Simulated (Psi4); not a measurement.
**AlSiNH6O (SMILES O[SiH2][NH][AlH2]) at TPSS/6-31G(d) (spherical functions)**

What is the vertical singlet–triplet gap of AlSiNH6O at TPSS/6-31G* (spherical functions)? 

The results are computed with Psi4 1.11.

1 further run of the same task is left out (set aside as unsound or not needed).

## (1) The system as given

The species is AlSiNH6O (10 atoms), meant as a singlet with charge 0. As SMILES, `O[SiH2][NH][AlH2]`. The coordinates come from a PBE0-D4/def2-TZVP relaxation. This is one conformer, not always the lowest.

Bond lengths: O1–Si2 1.650 Å, Si2–N3 1.711 Å, N3–Al4 1.785 Å, O1–H5 0.958 Å, Si2–H6 1.486 Å, Si2–H7 1.491 Å, N3–H8 1.013 Å, Al4–H9 1.580 Å, Al4–H10 1.583 Å. Some angles: O1–Si2–N3 109.6°, Si2–N3–Al4 128.8°, O1–Si2–H6 111.3°, O1–Si2–H7 107.7°, N3–Si2–H6 106.5°, N3–Si2–H7 112.1°, Si2–O1–H5 117.1°, Si2–N3–H8 114.7°, Al4–N3–H8 116.5°, N3–Al4–H9 118.3°.

## (2) The energy at TPSS/6-31G(d) (spherical functions)

File job.in:

```
memory 2200 MB

molecule system {
  0 1
  O     -1.817400    -0.693800    -1.056500
  Si    -0.576600     0.373900    -0.851600
  N      0.693300    -0.382300     0.009600
  Al     1.233300    -0.094800     1.686300
  H     -2.399800    -0.547900    -1.803100
  H     -1.000200     1.543800    -0.039500
  H     -0.142800     0.831300    -2.203200
  H      1.159400    -1.127800    -0.493000
  H      0.508400     1.030600     2.525200
  H      2.425400    -0.984200     2.228700
  symmetry c1
  no_reorient
  no_com
}

set {
  puream true
  e_convergence 1e-09
  d_convergence 1e-08
  scf_type pk
  dft_radial_points 99
  dft_spherical_points 590
}

e_tot, wfn = energy('tpss/6-31G*', return_wfn=True)
oeprop(wfn, 'QUADRUPOLE', 'WIBERG_LOWDIN_INDICES', 'MAYER_INDICES')
print_variables()
```

On the command line:

```sh
$ psi4 -i job.in -o job.out -n 1
```

job.out:

```text
[...]
  Running in c1 symmetry.
[...]
  Nuclear repulsion =  207.762866418243419
[...]
  Multiplicity = 1
[...]
  Nalpha       = 24
  Nbeta        = 24
[...]
    Number of basis functions: 76
[...]
   @RKS iter   1:  -665.07321366624319   -1.14989e-01   1.45524e-02 DIIS/ADIIS
[...]
   @RKS iter  12:  -665.60519033287835   -1.59162e-12   3.58382e-09 DIIS
[...]
    Orbital Energies [Eh]
    ---------------------
    Doubly Occupied:
       1A    -65.695255     2A    -55.616872     3A    -18.895740
       4A    -14.093243     5A     -5.126008     6A     -3.977048
       7A     -3.501893     8A     -3.500816     9A     -3.499581
      10A     -2.551477    11A     -2.543856    12A     -2.542482
      13A     -0.932530    14A     -0.771351    15A     -0.509140
      16A     -0.439553    17A     -0.411769    18A     -0.370249
      19A     -0.328691    20A     -0.309156    21A     -0.288824
      22A     -0.271944    23A     -0.259272    24A     -0.241481
[...]
  @RKS Final Energy:  -665.60519033287835
   => Energetics <=
    Nuclear Repulsion Energy =            207.7628664182434193
    One-Electron Energy =               -1334.1369517695570721
    Two-Electron Energy =                 518.2851075341800424
    DFT Exchange-Correlation Energy =     -57.5162125157447974
    Empirical Dispersion Energy =           0.0000000000000000
    VV10 Nonlocal Energy =                  0.0000000000000000
    Total Energy =                       -665.6051903328783510
[...]
 Multipole Moments:
 ------------------------------------------------------------------------------------
     Multipole            Electronic (a.u.)      Nuclear  (a.u.)        Total (a.u.)
 ------------------------------------------------------------------------------------
 L = 1.  Multiply by 2.5417464519 to convert [e a0] to [Debye]
 Dipole X            :          2.1939034           -2.2208061           -0.0269028
 Dipole Y            :          6.4702718           -6.5734123           -0.1031406
 Dipole Z            :         -4.0923358            3.4578209           -0.6345149
 Magnitude           :                                                    0.6434057
 L = 2.  Multiply by 1.3450342976 to convert [e a0^2] to [Debye ang]
 Quadrupole XX       :       -272.4012163          244.5507824          -27.8504340
 Quadrupole XY       :         -0.5805040            0.6253171            0.0448130
[...]
```

It took 29 s on 1 thread of Intel Xeon 6975P-C (Granite Rapids), shared host; peak memory 1.6 GiB.

## (3) The triplet: energy and gradient at UTPSS/6-31G(d) (spherical functions)

File run.py:

```python
import psi4

psi4.set_memory(2200000000)
psi4.set_num_threads(1)
psi4.core.set_output_file('run.log', False)

mol = psi4.geometry("""
0 3
O     -1.817400    -0.693800    -1.056500
Si    -0.576600     0.373900    -0.851600
N      0.693300    -0.382300     0.009600
Al     1.233300    -0.094800     1.686300
H     -2.399800    -0.547900    -1.803100
H     -1.000200     1.543800    -0.039500
H     -0.142800     0.831300    -2.203200
H      1.159400    -1.127800    -0.493000
H      0.508400     1.030600     2.525200
H      2.425400    -0.984200     2.228700
units angstrom
symmetry c1
""")

options = {'basis': '6-31G*', 'reference': 'uks', 'puream': True, 'e_convergence': 1e-09, 'd_convergence': 1e-08, 'scf_type': 'pk', 'dft_radial_points': 99, 'dft_spherical_points': 590, 'maxiter': 100}
psi4.set_options(options)

result, w = psi4.gradient('tpss', return_wfn=True)
psi4.oeprop(w, 'DIPOLE', 'MULLIKEN_CHARGES', 'MAYER_INDICES', title='TPSS')
print('gradient / Eh bohr^-1')
print(result.np.round(6))
print(f'energy = {w.energy():.10f} Eh')
```

On the command line:

```sh
$ python run.py
```

run.log, shortened:

```text
[...]
  Running in c1 symmetry.
[...]
  Nuclear repulsion =  207.762866418243391
[...]
  Multiplicity = 3
[...]
  Nalpha       = 25
  Nbeta        = 23
[...]
    Number of basis functions: 76
[...]
   @UKS iter   1:  -664.83652944138589    1.21695e-01   1.48649e-02 DIIS/ADIIS
[...]
   @UKS iter  39:  -665.41743172727149   -5.11591e-11   1.59844e-09 DIIS
[...]
   @S^2 Observed:                2.004032607E+00
[...]
  @UKS Final Energy:  -665.41743172727149
   => Energetics <=
    Nuclear Repulsion Energy =            207.7628664182433909
    One-Electron Energy =               -1332.7995094320046974
    Two-Electron Energy =                 517.0450188220374912
    DFT Exchange-Correlation Energy =     -57.4258075355477047
    Empirical Dispersion Energy =           0.0000000000000000
    VV10 Nonlocal Energy =                  0.0000000000000000
    Total Energy =                       -665.4174317272714916
[...]
  -Total Gradient:
     Atom            X                  Y                   Z
    ------   -----------------  -----------------  -----------------
       1       -0.001104151344     0.011746928361    -0.010434937624
       2        0.019045918458    -0.019881989868     0.003510405842
       3        0.007577986239     0.013857201600     0.044690121472
       4       -0.015722319039    -0.009848335918    -0.049103697944
       5        0.009776814532    -0.001234897953     0.013161996940
       6       -0.001654703075     0.001215643982     0.000363264395
       7       -0.005450525801    -0.000198438657    -0.000682157575
       8       -0.009078399194     0.005937792023     0.007202347826
       9        0.001249263407    -0.009263560352    -0.003927065072
      10       -0.004642769690     0.007669892395    -0.004782721556
[...]
 Multipole Moments:
[...]
  Mulliken Charges: (a.u.)
   Center  Symbol    Alpha    Beta     Spin     Total
       1     O     4.35437  4.31684  0.03753 -0.67120
       2    SI     6.58715  6.61064 -0.02349  0.80221
       3     N     4.08852  3.57919  0.50933 -0.66770
       4    AL     7.09710  5.95140  1.14570 -0.04850
       5     H     0.28304  0.28302  0.00002  0.43394
       6     H     0.54912  0.54227  0.00686 -0.09139
       7     H     0.57578  0.51102  0.06476 -0.08679
       8     H     0.30285  0.32023 -0.01738  0.37693
       9     H     0.57322  0.44971  0.12351 -0.02293
      10     H     0.58886  0.43570  0.15315 -0.02456
[...]
```

On the terminal:

```text
gradient / Eh bohr^-1
[[-0.001104  0.011747 -0.010435]
 [ 0.019046 -0.019882  0.00351 ]
 [ 0.007578  0.013857  0.04469 ]
 [-0.015722 -0.009848 -0.049104]
 [ 0.009777 -0.001235  0.013162]
 [-0.001655  0.001216  0.000363]
 [-0.005451 -0.000198 -0.000682]
 [-0.009078  0.005938  0.007202]
 [ 0.001249 -0.009264 -0.003927]
 [-0.004643  0.00767  -0.004783]]
energy = -665.4174317273 Eh
```

Wall time 2.3 min (1 thread of Intel Xeon 6975P-C (Granite Rapids), shared host); peak memory 1.6 GiB.

## (4) What came out

At TPSS/6-31G* (spherical functions):

```
                                        quantity          value
                           singlet: total energy  -665.60519 Eh
                          singlet: dipole moment         1.64 D
                            singlet: HOMO energy       -6.57 eV
                            singlet: LUMO energy       -1.36 eV
                          singlet: HOMO–LUMO gap        5.21 eV
                           triplet: total energy  -665.41743 Eh
                          triplet: dipole moment         5.37 D
     triplet: HOMO energy (highest over α and β)       -2.13 eV
                                   triplet: ⟨S²⟩          2.004
               triplet: largest force on an atom     2.699 eV/Å
vertical energy of the triplet above the singlet       5.109 eV
```

In words: At this shape the triplet lies 5.11 eV (493 kJ/mol) above the singlet. Mulliken charges (triplet) run from -0.67 on O1 to +0.80 on Si2; they depend strongly on the basis.
